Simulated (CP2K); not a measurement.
**C2H5AlCl (SMILES C[CH2][Al][Cl]) at IPEA1-xTB**

Aim: the energy change on altering one bond length of C2H5AlCl at IPEA1-xTB, from 2 runs. 

Program for the calculation: CP2K 2026.2.

1 further run of the same task is left out (set aside as unsound or not needed).

**1. The structure to begin with**

C2H5AlCl has 9 atoms, charge 0, and is taken as a doublet. As SMILES, `C[CH2][Al][Cl]`. The shape comes from GFN2-xTB, which is rough for such elements, and wasn't checked as a minimum. This is one conformer, not always the lowest.

Bond lengths: C1–C2 1.532 Å, C2–Al3 2.050 Å, Al3–Cl4 2.047 Å, C1–H5 1.089 Å, C1–H6 1.091 Å, C1–H7 1.089 Å, C2–H8 1.099 Å, C2–H9 1.099 Å. Some angles: C1–C2–Al3 113.7°, C2–Al3–Cl4 124.1°, C1–C2–H8 109.2°, C1–C2–H9 109.2°, Al3–C2–H8 109.6°, Al3–C2–H9 109.5°, C2–C1–H5 110.8°, C2–C1–H6 111.1°, C2–C1–H7 110.7°, H8–C2–H9 105.4°.

**2. The energy at IPEA1-xTB**

Input file run.inp:

```
&FORCE_EVAL
   METHOD QS
   &DFT
      MULTIPLICITY 2
      UKS T
      &QS
         METHOD XTB
         EPS_DEFAULT 1.0E-10
         &XTB
            GFN_TYPE TBLITE
            &TBLITE
               METHOD IPEA1
            &END
            CHECK_ATOMIC_CHARGES F
         &END
      &END
      &POISSON
         PERIODIC NONE
         POISSON_SOLVER ANALYTIC
      &END
      &SCF
         SCF_GUESS ATOMIC
         EPS_SCF 1.0E-06
         MAX_SCF 150
         ADDED_MOS 8
         &DIAGONALIZATION
            ALGORITHM STANDARD
         &END
         &MIXING
            METHOD DIRECT_P_MIXING
            ALPHA 0.4
         &END
      &END
      &PRINT
         &MOMENTS
            PERIODIC F
            REFERENCE COM
            MAX_MOMENT 1
         &END
         &MO ON
            ENERGIES T
            OCCUPATION_NUMBERS T
            NDIGITS 6
            &EACH
               QS_SCF 0
            &END
            ADD_LAST NUMERIC
         &END
         &HIRSHFELD OFF
         &END
      &END
   &END
   &SUBSYS
      &CELL
         ABC 12.4 13.7 14
         PERIODIC NONE
      &END
      &COORD
         C      6.141920     7.917460     7.433970
         C      6.024390     6.533990     8.082180
         Al     6.615520     4.998890     6.859140
         Cl     7.414820     5.259560     4.993010
         H      5.528910     7.976040     6.535450
         H      5.817630     8.701110     8.120030
         H      7.172630     8.122320     7.146610
         H      6.617410     6.517000     9.006990
         H      4.985180     6.369990     8.398950
      &END
   &END
&END

&GLOBAL
   PROJECT run
   RUN_TYPE ENERGY
   PRINT_LEVEL MEDIUM
&END
```

Started as:

```sh
$ OMP_NUM_THREADS=1 cp2k.psmp run.inp > run.out
```

Standard output:

```text
CP2K| version string:                                       CP2K version 2026.2
[...]
 GLOBAL| Method name                                                        CP2K
[...]
 GLOBAL| Run type                                                         ENERGY
[...]
                             - Atoms:                                          9
[...]
                             - Spherical basis functions:                     38
[...]
 Number of electrons:                                                         12
[...]
  *** SCF run converged in    14 steps ***
[...]
  Fermi energy:                                                -0.31530727941211
[...]
 TB_DIPOLE| Moment [Debye]         -0.67263480       0.17801848       1.48138338
 TB_DIPOLE| Derivative [a.u.]       0.00000000       0.00000000       0.00000000
[...]
 ENERGY| Total FORCE_EVAL ( QS ) energy [hartree]            -13.354818283534282
[...]
```

Run time: 1.2 s. Hardware: 1 thread of AMD EPYC 7R43 (Zen 3), shared host; peak memory 0.19 GiB.

**3. The distorted shape at the same level**

Input file run.inp:

```
&GLOBAL
    PROJECT_NAME run
    RUN_TYPE ENERGY
    PRINT_LEVEL MEDIUM
&END GLOBAL

&FORCE_EVAL
    METHOD QUICKSTEP
    &DFT
        MULTIPLICITY 2
        SPIN_POLARIZED T
        &QS
            METHOD XTB
            EPS_DEFAULT 1.0E-10
            &XTB
                GFN_TYPE TBLITE
                &TBLITE
                    METHOD IPEA1
                &END TBLITE
                CHECK_ATOMIC_CHARGES F
            &END XTB
        &END QS
        &POISSON
            PERIODIC NONE
            POISSON_SOLVER ANALYTIC
        &END POISSON
        &SCF
            SCF_GUESS ATOMIC
            EPS_SCF 1.0E-06
            MAX_SCF 150
            ADDED_MOS 8
            &DIAGONALIZATION
                ALGORITHM STANDARD
            &END DIAGONALIZATION
            &MIXING
                METHOD DIRECT_P_MIXING
                ALPHA 0.4
            &END MIXING
        &END SCF
        &PRINT
            &MOMENTS
                PERIODIC F
                REFERENCE COM
                MAX_MOMENT 1
            &END MOMENTS
            &MO ON
                ENERGIES T
                OCCUPATION_NUMBERS T
                NDIGITS 6
                &EACH
                    QS_SCF 0
                &END EACH
                ADD_LAST NUMERIC
            &END MO
            &HIRSHFELD OFF
            &END HIRSHFELD
        &END PRINT
    &END DFT
    &SUBSYS
        &CELL
            ABC 12.4 13.8 14
            PERIODIC NONE
        &END CELL
        &COORD
            C      6.141920     7.928290     7.433970
            C      6.024390     6.544820     8.082180
            Al     6.615520     5.009720     6.859140
            Cl     7.414820     5.270390     4.993010
            H      5.528910     7.986870     6.535450
            H      5.785211     8.790280     8.188615
            H      7.172630     8.133150     7.146610
            H      6.617410     6.527830     9.006990
            H      4.985180     6.380820     8.398950
        &END COORD
    &END SUBSYS
&END FORCE_EVAL
```

Started as:

```sh
$ OMP_NUM_THREADS=1 cp2k.psmp run.inp > run.out
```

Standard output:

```text
CP2K| version string:                                       CP2K version 2026.2
[...]
 GLOBAL| Method name                                                        CP2K
[...]
 GLOBAL| Run type                                                         ENERGY
[...]
                             - Atoms:                                          9
[...]
                             - Spherical basis functions:                     38
[...]
 Number of electrons:                                                         12
[...]
  *** SCF run converged in    13 steps ***
[...]
  Fermi energy:                                                -0.31635498651245
[...]
 TB_DIPOLE| Moment [Debye]         -0.65675184       0.13274155       1.45002633
 TB_DIPOLE| Derivative [a.u.]       0.00000000       0.00000000       0.00000000
[...]
 ENERGY| Total FORCE_EVAL ( QS ) energy [hartree]            -13.347624662148105
[...]
```

Run time: 1.2 s. Hardware: 1 thread of AMD EPYC 7R43 (Zen 3), shared host; peak memory 0.19 GiB.

**4. Summary of results**

At IPEA1-xTB:

| quantity | value |
| --- | --- |
| first shape: total energy | -13.35482 Eh |
| first shape: dipole moment (from atomic charges alone) | 1.64 D |
| first shape: HOMO energy (highest over α and β) | -8.80 eV |
| first shape: LUMO energy (lowest over α and β) | -8.36 eV |
| distorted shape: total energy | -13.34762 Eh |
| distorted shape: dipole moment (from atomic charges alone) | 1.60 D |
| distorted shape: HOMO energy (highest over α and β) | -8.83 eV |
| distorted shape: LUMO energy (lowest over α and β) | -8.39 eV |
| energy change with the C1–H6 bond stretched from 1.091 to 1.200 Å | 0.196 eV |

In words: With the C1–H6 bond stretched from 1.091 to 1.200 Å the energy rises by 0.20 eV (4.5 kcal/mol). The first shape isn't relaxed at this level, so the change isn't measured from a minimum. The dipole (first shape) comes from point charges on the atoms alone, without atomic dipoles, so it is partial. The dipole (distorted shape) comes from point charges on the atoms alone, without atomic dipoles, so it is partial.
